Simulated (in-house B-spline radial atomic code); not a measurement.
**Cn⁶⁺: excited configurations**

Aim: the energies of several excited configurations of Cn⁶⁺ above a reference configuration, each from its own self-consistent run.

Method: Dirac-Hartree-Fock, average of configuration, Fermi nucleus, basis-set limit. Code: in-house B-spline radial atomic code version 1.

### 1 What is computed

```
element       : copernicium (Z = 112)
charge        : +6
electrons     : 106
configuration : [Rn] 5f14 6d5 7s1
Hamiltonian   : Dirac-Coulomb
nucleus       : Fermi, rms radius 6.072 fm
```

Outer shells as boxes (Hund's rule):

[Rn] 5f14 6d5 7s1
```
[Rn] core
5f [↑↓][↑↓][↑↓][↑↓][↑↓][↑↓][↑↓]
6d [↑ ][↑ ][↑ ][↑ ][↑ ]
7s [↑ ]
```

The boxes draw the filling by Hund's rule, which heavy ions in jj coupling don't follow; these runs average over all states of the configuration.

The configuration is taken from the isoelectronic series, and need not be the lowest at this charge.

Settings, as recorded:

```ini
Z = 112
electrons = 106.0
configuration = [Rn] 5f14 6d5 7s1
hamiltonian = dirac
method = hf
spin_polarised = False
nucleus = fermi
rms_radius = 6.071585889341805
mass_number = 285
atomic_mass = 285.177227
speed_of_light = 137.035999084
```

The reference is known from an earlier run: -47319.234459 hartree in all. Up to eight levels, counted from the top:

```
orbital  occupation  energy (eV)  <r> (bohr)
  6s1/2           2      -235.97      0.9318
  6p1/2           2      -192.15      0.9872
  5f5/2           6      -173.21      0.6973
  5f7/2           8      -166.65      0.7133
  6p3/2           4      -143.20       1.190
  6d3/2           2      -90.980       1.423
  6d5/2           3      -86.790       1.492
  7s1/2           1      -77.865       1.953
```

### 2 Configuration [Rn] 5f14 6d4 7s1 7d1

Settings: those of step 1 with these lines changed.

```diff
@@ -2,3 +2,3 @@
 electrons = 106.0
-configuration = [Rn] 5f14 6d5 7s1
+configuration = [Rn] 5f14 6d4 7s1 7d1
 hamiltonian = dirac
```

From the run's result record (rounded, not every field):

```text
{
  "status": "converged",
  "scf [iteration, energy, orbital gradient]": [
    [1, -47301.6159889, 3.93],
    [2, -47316.0760448, 0.332],
    [3, -47317.4193218, 0.13],
    [4, -47317.536281, 0.0551],
    [5, -47317.5527132, 0.0114],
    [6, -47317.5538745, 0.00171],
    [7, -47317.5539087, 0.000647],
    [8, -47317.5539169, 3.13e-05],
    [9, -47317.5539169, 7.01e-07]
  ],
  "energy [hartree]": {"total": -47317.5539169, "kinetic": 67447.0352971, "nuclear": -130637.475145, "coulomb": 16543.7509458, "exact_exchange": -670.865015204},
  "breit [hartree]": {"gaunt": 88.6963, "retardation": -8.971346, "frequency_dependence": -2.551143},
  "qed [hartree]": {"uehling": -30.97921, "wichmann_kroll": 1.957444},
  "recoil [hartree]": 0.04390673,
  "orbitals [hartree, bohr; first row names the columns]": [
    ["name", "occ", "eps", "<r>"],
    ["1s1/2", 2.0, -7074.1992, 0.009823],
    ["2s1/2", 2.0, -1448.2461, 0.040267],
    ["2p1/2", 2.0, -1409.0931, 0.031272],
    ["2p3/2", 4.0, -1010.4723, 0.044629],
    ["3s1/2", 2.0, -394.17247, 0.10674],
    ["3p1/2", 2.0, -375.34082, 0.09873],
    ["3p3/2", 4.0, -278.35016, 0.12245],
    ["3d3/2", 4.0, -249.24523, 0.1045],
    ["3d5/2", 6.0, -232.75781, 0.11096],
    ["4s1/2", 2.0, -116.79277, 0.22924],
    ["4p1/2", 2.0, -107.58137, 0.22483],
    ["4p3/2", 4.0, -79.721806, 0.2673],
    ["4d3/2", 4.0, -65.425558, 0.25891],
    ["4d5/2", 6.0, -60.902214, 0.27033],
    ["5s1/2", 2.0, -33.384034, 0.45658],
    ["5p1/2", 2.0, -29.208875, 0.46451],
    ["5p3/2", 4.0, -21.320114, 0.5469],
    ["4f5/2", 6.0, -42.173104, 0.24973],
    ["4f7/2", 8.0, -40.859503, 0.25503],
    ["5d3/2", 4.0, -15.165452, 0.57964],
    ["5d5/2", 6.0, -14.021753, 0.60457],
    ["6s1/2", 2.0, -8.9314551, 0.92911],
    ["6p1/2", 2.0, -7.3084062, 0.98274],
    ["6p3/2", 4.0, -5.4859144, 1.1801],
    ["5f5/2", 6.0, -6.6369897, 0.69602],
    ["5f7/2", 8.0, -6.3958198, 0.71182],
    ["6d3/2", 1.6, -3.5605472, 1.3964],
    ["6d5/2", 2.4, -3.4002726, 1.4604],
    ["7s1/2", 1.0, -3.0085533, 1.9163],
    ["7d3/2", 0.4, -1.5696496, 3.0848],
    ["7d5/2", 0.6, -1.528078, 3.1807]
  ],
  "sum_r [bohr^k]": {"-1": 1167.296, "1": 49.68777, "2": 51.4386},
  "energy_minus_base [hartree]": 1.68054176
}
```

Wall time 2.1 s (1 thread, shared host).

energy_minus_base is the energy less that of the reference run.

### 3 Configuration [Rn] 5f14 6d5 9s1

Settings: those of step 2 with these lines changed.

```diff
@@ -2,3 +2,3 @@
 electrons = 106.0
-configuration = [Rn] 5f14 6d4 7s1 7d1
+configuration = [Rn] 5f14 6d5 9s1
 hamiltonian = dirac
```

Results of the run:

```text
{
  "status": "converged",
  "scf [iteration, energy, orbital gradient]": [
    [1, -47301.1321846, 3.93],
    [2, -47315.8662311, 0.313],
    [3, -47317.2123777, 0.13],
    [4, -47317.32896, 0.0552],
    [5, -47317.3454179, 0.0115],
    [6, -47317.3465777, 0.00186],
    [7, -47317.3466168, 0.000653],
    [8, -47317.3466253, 3.64e-05],
    [9, -47317.3466253, 5.87e-07]
  ],
  "energy [hartree]": {"total": -47317.3466253, "kinetic": 67444.9302067, "nuclear": -130632.953514, "coulomb": 16541.9578188, "exact_exchange": -671.281136812},
  "breit [hartree]": {"gaunt": 88.6938, "retardation": -8.971181, "frequency_dependence": -2.551267},
  "qed [hartree]": {"uehling": -30.97658, "wichmann_kroll": 1.957293},
  "recoil [hartree]": 0.04390589,
  "orbitals [hartree, bohr; first row names the columns]": [
    ["name", "occ", "eps", "<r>"],
    ["1s1/2", 2.0, -7074.2197, 0.009823],
    ["2s1/2", 2.0, -1448.2578, 0.040267],
    ["2p1/2", 2.0, -1409.1074, 0.031272],
    ["2p3/2", 4.0, -1010.4851, 0.044629],
    ["3s1/2", 2.0, -394.18546, 0.10674],
    ["3p1/2", 2.0, -375.35504, 0.09873],
    ["3p3/2", 4.0, -278.36502, 0.12245],
    ["3d3/2", 4.0, -249.25995, 0.1045],
    ["3d5/2", 6.0, -232.77269, 0.11096],
    ["4s1/2", 2.0, -116.80737, 0.22925],
    ["4p1/2", 2.0, -107.59802, 0.22483],
    ["4p3/2", 4.0, -79.738283, 0.2673],
    ["4d3/2", 4.0, -65.443304, 0.2589],
    ["4d5/2", 6.0, -60.919913, 0.27033],
    ["5s1/2", 2.0, -33.39973, 0.45663],
    ["5p1/2", 2.0, -29.228414, 0.46449],
    ["5p3/2", 4.0, -21.338399, 0.54683],
    ["4f5/2", 6.0, -42.190146, 0.24973],
    ["4f7/2", 8.0, -40.876555, 0.25504],
    ["5d3/2", 4.0, -15.1856, 0.5796],
    ["5d5/2", 6.0, -14.041586, 0.60456],
    ["6s1/2", 2.0, -8.9509369, 0.93172],
    ["6p1/2", 2.0, -7.3461252, 0.98554],
    ["6p3/2", 4.0, -5.5366856, 1.1824],
    ["5f5/2", 6.0, -6.6576877, 0.69688],
    ["5f7/2", 8.0, -6.4164113, 0.71275],
    ["6d3/2", 2.0, -3.6054665, 1.4067],
    ["6d5/2", 3.0, -3.4459041, 1.4722],
    ["9s1/2", 1.0, -0.96385347, 5.5199]
  ],
  "sum_r [bohr^k]": {"-1": 1167.256, "1": 51.6721, "2": 72.82509},
  "energy_minus_base [hartree]": 1.88783335
}
```

It took 2 s on 1 thread, shared host.

### 4 [Xe] 4f14 5d10 5f14 6s2 6p5 6d5 7s1 9f1

Settings: those of step 3 with these lines changed.

```diff
@@ -2,3 +2,3 @@
 electrons = 106.0
-configuration = [Rn] 5f14 6d5 9s1
+configuration = [Xe] 4f14 5d10 5f14 6s2 6p5 6d5 7s1 9f1
 hamiltonian = dirac
```

Results of the run:

```text
{
  "status": "converged",
  "scf [iteration, energy, orbital gradient]": [
    [1, -47297.1934722, 3.94],
    [2, -47312.2829902, 0.349],
    [3, -47313.7919844, 0.131],
    [4, -47313.9184434, 0.0557],
    [5, -47313.9357063, 0.0119],
    [6, -47313.9369971, 0.00192],
    [7, -47313.937041, 0.000713],
    [8, -47313.9370501, 2.47e-05],
    [9, -47313.9370501, 6.58e-07]
  ],
  "energy [hartree]": {"total": -47313.9370501, "kinetic": 67440.8830235, "nuclear": -130592.637641, "coulomb": 16507.8077932, "exact_exchange": -669.990226012},
  "breit [hartree]": {"gaunt": 88.68165, "retardation": -8.969509, "frequency_dependence": -2.550253},
  "qed [hartree]": {"uehling": -30.97847, "wichmann_kroll": 1.957378},
  "recoil [hartree]": 0.04391416,
  "orbitals [hartree, bohr; first row names the columns]": [
    ["name", "occ", "eps", "<r>"],
    ["1s1/2", 2.0, -7074.5871, 0.009823],
    ["2s1/2", 2.0, -1448.607, 0.040266],
    ["2p1/2", 2.0, -1409.4573, 0.031272],
    ["2p3/2", 4.0, -1010.8302, 0.044629],
    ["3s1/2", 2.0, -394.5211, 0.10674],
    ["3p1/2", 2.0, -375.68861, 0.09873],
    ["3p3/2", 4.0, -278.69777, 0.12245],
    ["3d3/2", 4.0, -249.59509, 0.1045],
    ["3d5/2", 6.0, -233.10739, 0.11095],
    ["4s1/2", 2.0, -117.13826, 0.22924],
    ["4p1/2", 2.0, -107.92578, 0.22484],
    ["4p3/2", 4.0, -80.06601, 0.26731],
    ["4d3/2", 4.0, -65.773084, 0.25889],
    ["4d5/2", 6.0, -61.249784, 0.27032],
    ["5s1/2", 2.0, -33.722898, 0.45659],
    ["5p1/2", 2.0, -29.546761, 0.46482],
    ["5p3/2", 4.0, -21.656405, 0.5474],
    ["4f5/2", 6.0, -42.5205, 0.24972],
    ["4f7/2", 8.0, -41.207053, 0.25502],
    ["5d3/2", 4.0, -15.503643, 0.57892],
    ["5d5/2", 6.0, -14.361061, 0.60386],
    ["5f5/2", 6.0, -6.9663718, 0.69405],
    ["5f7/2", 8.0, -6.7261855, 0.7096],
    ["6s1/2", 2.0, -9.1838305, 0.92605],
    ["6p1/2", 1.6667, -7.6052796, 0.98011],
    ["6p3/2", 3.3333, -5.7808114, 1.1743],
    ["6d3/2", 2.0, -3.8010643, 1.3899],
    ["6d5/2", 3.0, -3.630807, 1.4533],
    ["7s1/2", 1.0, -3.2278972, 1.8925],
    ["9f5/2", 0.42857, -0.51053745, 9.4877],
    ["9f7/2", 0.57143, -0.50836047, 9.535]
  ],
  "sum_r [bohr^k]": {"-1": 1166.896, "1": 56.25827, "2": 142.8406},
  "energy_minus_base [hartree]": 5.29740853
}
```

It took 2.4 s on 1 thread, shared host.

### 5 [Rn] 5f14 6d4 7s1 10f1

Settings: those of step 4 with these lines changed.

```diff
@@ -2,3 +2,3 @@
 electrons = 106.0
-configuration = [Xe] 4f14 5d10 5f14 6s2 6p5 6d5 7s1 9f1
+configuration = [Rn] 5f14 6d4 7s1 10f1
 hamiltonian = dirac
```

Results of the run:

```text
{
  "status": "converged",
  "scf [iteration, energy, orbital gradient]": [
    [1, -47300.3217461, 3.93],
    [2, -47314.9286767, 0.334],
    [3, -47316.2635321, 0.13],
    [4, -47316.3795106, 0.0551],
    [5, -47316.3956982, 0.0115],
    [6, -47316.3968754, 0.00178],
    [7, -47316.3969126, 0.000674],
    [8, -47316.3969215, 2.88e-05],
    [9, -47316.3969215, 9.03e-07]
  ],
  "energy [hartree]": {"total": -47316.3969215, "kinetic": 67445.9472827, "nuclear": -130608.834619, "coulomb": 16517.3040601, "exact_exchange": -670.813645318},
  "breit [hartree]": {"gaunt": 88.69576, "retardation": -8.971241, "frequency_dependence": -2.551151},
  "qed [hartree]": {"uehling": -30.97933, "wichmann_kroll": 1.957451},
  "recoil [hartree]": 0.04390499,
  "orbitals [hartree, bohr; first row names the columns]": [
    ["name", "occ", "eps", "<r>"],
    ["1s1/2", 2.0, -7074.4559, 0.009823],
    ["2s1/2", 2.0, -1448.5029, 0.040267],
    ["2p1/2", 2.0, -1409.35, 0.031272],
    ["2p3/2", 4.0, -1010.7289, 0.044629],
    ["3s1/2", 2.0, -394.42746, 0.10674],
    ["3p1/2", 2.0, -375.59593, 0.098729],
    ["3p3/2", 4.0, -278.60488, 0.12245],
    ["3d3/2", 4.0, -249.5002, 0.1045],
    ["3d5/2", 6.0, -233.01267, 0.11095],
    ["4s1/2", 2.0, -117.04648, 0.22924],
    ["4p1/2", 2.0, -107.835, 0.22483],
    ["4p3/2", 4.0, -79.975239, 0.2673],
    ["4d3/2", 4.0, -65.678832, 0.2589],
    ["4d5/2", 6.0, -61.155428, 0.27033],
    ["5s1/2", 2.0, -33.635906, 0.45657],
    ["5p1/2", 2.0, -29.460476, 0.4645],
    ["5p3/2", 4.0, -21.571385, 0.54688],
    ["4f5/2", 6.0, -42.426634, 0.24972],
    ["4f7/2", 8.0, -41.11301, 0.25503],
    ["5d3/2", 4.0, -15.416266, 0.57961],
    ["5d5/2", 6.0, -14.272412, 0.60452],
    ["6s1/2", 2.0, -9.1777231, 0.92869],
    ["6p1/2", 2.0, -7.5527678, 0.98223],
    ["6p3/2", 4.0, -5.7269192, 1.1791],
    ["5f5/2", 6.0, -6.8869655, 0.69572],
    ["5f7/2", 8.0, -6.6456824, 0.71149],
    ["6d3/2", 1.6, -3.7970808, 1.3963],
    ["6d5/2", 2.4, -3.6355288, 1.4599],
    ["7s1/2", 1.0, -3.2331284, 1.9019],
    ["10f5/2", 0.42857, -0.3878997, 12.729],
    ["10f7/2", 0.57143, -0.38650484, 12.781]
  ],
  "sum_r [bohr^k]": {"-1": 1167.041, "1": 59.27802, "2": 223.1378},
  "energy_minus_base [hartree]": 2.83753718
}
```

Wall time 2.4 s (1 thread, shared host).

### 6 [Rn] 5f13 6d5 7s1 10p1

Settings: those of step 5 with these lines changed.

```diff
@@ -2,3 +2,3 @@
 electrons = 106.0
-configuration = [Rn] 5f14 6d4 7s1 10f1
+configuration = [Rn] 5f13 6d5 7s1 10p1
 hamiltonian = dirac
```

Results of the run:

```text
{
  "status": "converged",
  "scf [iteration, energy, orbital gradient]": [
    [1, -47295.7590083, 3.93],
    [2, -47311.8539862, 0.375],
    [3, -47313.6114659, 0.129],
    [4, -47313.7556637, 0.0557],
    [5, -47313.774621, 0.0114],
    [6, -47313.7761107, 0.00229],
    [7, -47313.7761803, 0.000667],
    [8, -47313.7761881, 3.02e-05],
    [9, -47313.7761881, 6.12e-07]
  ],
  "energy [hartree]": {"total": -47313.7761881, "kinetic": 67445.1091782, "nuclear": -130574.519801, "coulomb": 16485.0530706, "exact_exchange": -669.41863651},
  "breit [hartree]": {"gaunt": 88.70711, "retardation": -8.97307, "frequency_dependence": -2.551704},
  "qed [hartree]": {"uehling": -30.98023, "wichmann_kroll": 1.957508},
  "recoil [hartree]": 0.04390992,
  "orbitals [hartree, bohr; first row names the columns]": [
    ["name", "occ", "eps", "<r>"],
    ["1s1/2", 2.0, -7074.7712, 0.009823],
    ["2s1/2", 2.0, -1448.8416, 0.040267],
    ["2p1/2", 2.0, -1409.6822, 0.031272],
    ["2p3/2", 4.0, -1011.0716, 0.04463],
    ["3s1/2", 2.0, -394.79885, 0.10674],
    ["3p1/2", 2.0, -375.96431, 0.098731],
    ["3p3/2", 4.0, -278.97608, 0.12245],
    ["3d3/2", 4.0, -249.86769, 0.1045],
    ["3d5/2", 6.0, -233.38198, 0.11095],
    ["4s1/2", 2.0, -117.40968, 0.22922],
    ["4p1/2", 2.0, -108.19816, 0.22481],
    ["4p3/2", 4.0, -80.332178, 0.26727],
    ["4d3/2", 4.0, -66.036786, 0.25886],
    ["4d5/2", 6.0, -61.512132, 0.27027],
    ["5s1/2", 2.0, -33.963207, 0.45609],
    ["5p1/2", 2.0, -29.781587, 0.46388],
    ["5p3/2", 4.0, -21.862841, 0.54562],
    ["4f5/2", 6.0, -42.78201, 0.24991],
    ["4f7/2", 8.0, -41.468069, 0.25522],
    ["5d3/2", 4.0, -15.681945, 0.57752],
    ["5d5/2", 6.0, -14.529717, 0.60206],
    ["6s1/2", 2.0, -9.3477557, 0.9225],
    ["6p1/2", 2.0, -7.7115831, 0.9746],
    ["6p3/2", 4.0, -5.8424671, 1.1668],
    ["5f5/2", 5.5714, -7.1366374, 0.6887],
    ["5f7/2", 7.4286, -6.8910234, 0.70373],
    ["6d3/2", 2.0, -3.852478, 1.3742],
    ["6d5/2", 3.0, -3.6801803, 1.4373],
    ["7s1/2", 1.0, -3.2443105, 1.88],
    ["10p1/2", 0.33333, -0.62267069, 8.3684],
    ["10p3/2", 0.66667, -0.57930363, 8.9992]
  ],
  "sum_r [bohr^k]": {"-1": 1166.734, "1": 55.70129, "2": 127.2891},
  "energy_minus_base [hartree]": 5.45827053
}
```

It took 2.4 s on 1 thread, shared host.

### 7 [Xe] 4f14 5d9 5f14 6s2 6p6 6d6 7s1

Settings: those of step 6 with these lines changed.

```diff
@@ -2,3 +2,3 @@
 electrons = 106.0
-configuration = [Rn] 5f13 6d5 7s1 10p1
+configuration = [Xe] 4f14 5d9 5f14 6s2 6p6 6d6 7s1
 hamiltonian = dirac
```

Results of the run:

```text
{
  "status": "converged",
  "scf [iteration, energy, orbital gradient]": [
    [1, -47290.2169732, 3.93],
    [2, -47306.177025, 0.41],
    [3, -47308.3863788, 0.138],
    [4, -47308.5456207, 0.0592],
    [5, -47308.5653226, 0.0125],
    [6, -47308.5669798, 0.00244],
    [7, -47308.5670632, 0.000721],
    [8, -47308.5670722, 3.68e-05],
    [9, -47308.5670722, 7.99e-07]
  ],
  "energy [hartree]": {"total": -47308.5670722, "kinetic": 67438.6373083, "nuclear": -130604.078888, "coulomb": 16526.0106903, "exact_exchange": -669.136183129},
  "breit [hartree]": {"gaunt": 88.68049, "retardation": -8.968833, "frequency_dependence": -2.551339},
  "qed [hartree]": {"uehling": -30.98044, "wichmann_kroll": 1.957522},
  "recoil [hartree]": 0.04392532,
  "orbitals [hartree, bohr; first row names the columns]": [
    ["name", "occ", "eps", "<r>"],
    ["1s1/2", 2.0, -7074.5088, 0.009823],
    ["2s1/2", 2.0, -1448.5526, 0.040266],
    ["2p1/2", 2.0, -1409.4022, 0.031272],
    ["2p3/2", 4.0, -1010.7751, 0.044628],
    ["3s1/2", 2.0, -394.43964, 0.10673],
    ["3p1/2", 2.0, -375.61144, 0.098726],
    ["3p3/2", 4.0, -278.61208, 0.12245],
    ["3d3/2", 4.0, -249.51281, 0.1045],
    ["3d5/2", 6.0, -233.02285, 0.11095],
    ["4s1/2", 2.0, -117.02687, 0.22922],
    ["4p1/2", 2.0, -107.8145, 0.22481],
    ["4p3/2", 4.0, -79.949085, 0.26725],
    ["4d3/2", 4.0, -65.648931, 0.25909],
    ["4d5/2", 6.0, -61.123612, 0.27054],
    ["5s1/2", 2.0, -33.529692, 0.45575],
    ["5p1/2", 2.0, -29.333966, 0.46345],
    ["5p3/2", 4.0, -21.395635, 0.54519],
    ["4f5/2", 6.0, -42.403933, 0.24961],
    ["4f7/2", 8.0, -41.089684, 0.25491],
    ["5d3/2", 3.6, -15.278767, 0.57611],
    ["5d5/2", 5.4, -14.125474, 0.60046],
    ["5f5/2", 6.0, -6.6719583, 0.689],
    ["5f7/2", 8.0, -6.4239864, 0.70409],
    ["6s1/2", 2.0, -8.8956815, 0.92438],
    ["6p1/2", 2.0, -7.2721317, 0.97797],
    ["6p3/2", 4.0, -5.4223078, 1.175],
    ["6d3/2", 2.4, -3.4365431, 1.3976],
    ["6d5/2", 3.6, -3.2706187, 1.4657],
    ["7s1/2", 1.0, -2.9069398, 1.9279]
  ],
  "sum_r [bohr^k]": {"-1": 1166.998, "1": 48.66459, "2": 44.62449},
  "energy_minus_base [hartree]": 10.6673864
}
```

Wall time 1.9 s (1 thread, shared host).

### 8 The excitation energies

| net move | configuration | energy above the reference (eV) | largest <r> (bohr) |
| --- | --- | --- | --- |
| 6d → 7d | [Rn] 5f14 6d4 7s1 7d1 | 45.730 | 3.18 |
| 7s → 9s | [Rn] 5f14 6d5 9s1 | 51.371 | 5.52 |
| 6d → 10f | [Rn] 5f14 6d4 7s1 10f1 | 77.213 | 12.8 |
| 6p → 9f | [Xe] 4f14 5d10 5f14 6s2 6p5 6d5 7s1 9f1 | 144.15 | 9.54 |
| 5f → 10p | [Rn] 5f13 6d5 7s1 10p1 | 148.53 | 9.00 |
| 5d → 6d | [Xe] 4f14 5d9 5f14 6s2 6p6 6d6 7s1 | 290.27 | 1.93 |

Quantum defects of the promoted electron, δ = n − ζ/√(−2ε) with ζ = 7 and ε its orbital energy in hartree:

| promotion | δ |
| --- | --- |
| 7s → 9s | 3.958 |
| 6d → 10f | 2.044 |
| 6p → 9f | 2.064 |
| 5f → 10p | 3.576 |

What this shows: At the bottom stands 6d → 7d (45.730 eV), at the top 5d → 6d (290.27 eV). 3 of them lie more than 2 % above the ionisation threshold that Koopmans' theorem gives (77.865 eV), where such states can decay by emitting an electron. Two partly filled shells share a symmetry and can mix in the average, which may lower the energy, for: 6d → 7d; 5d → 6d. These are averages over configurations, without correlation, not spectroscopic levels.
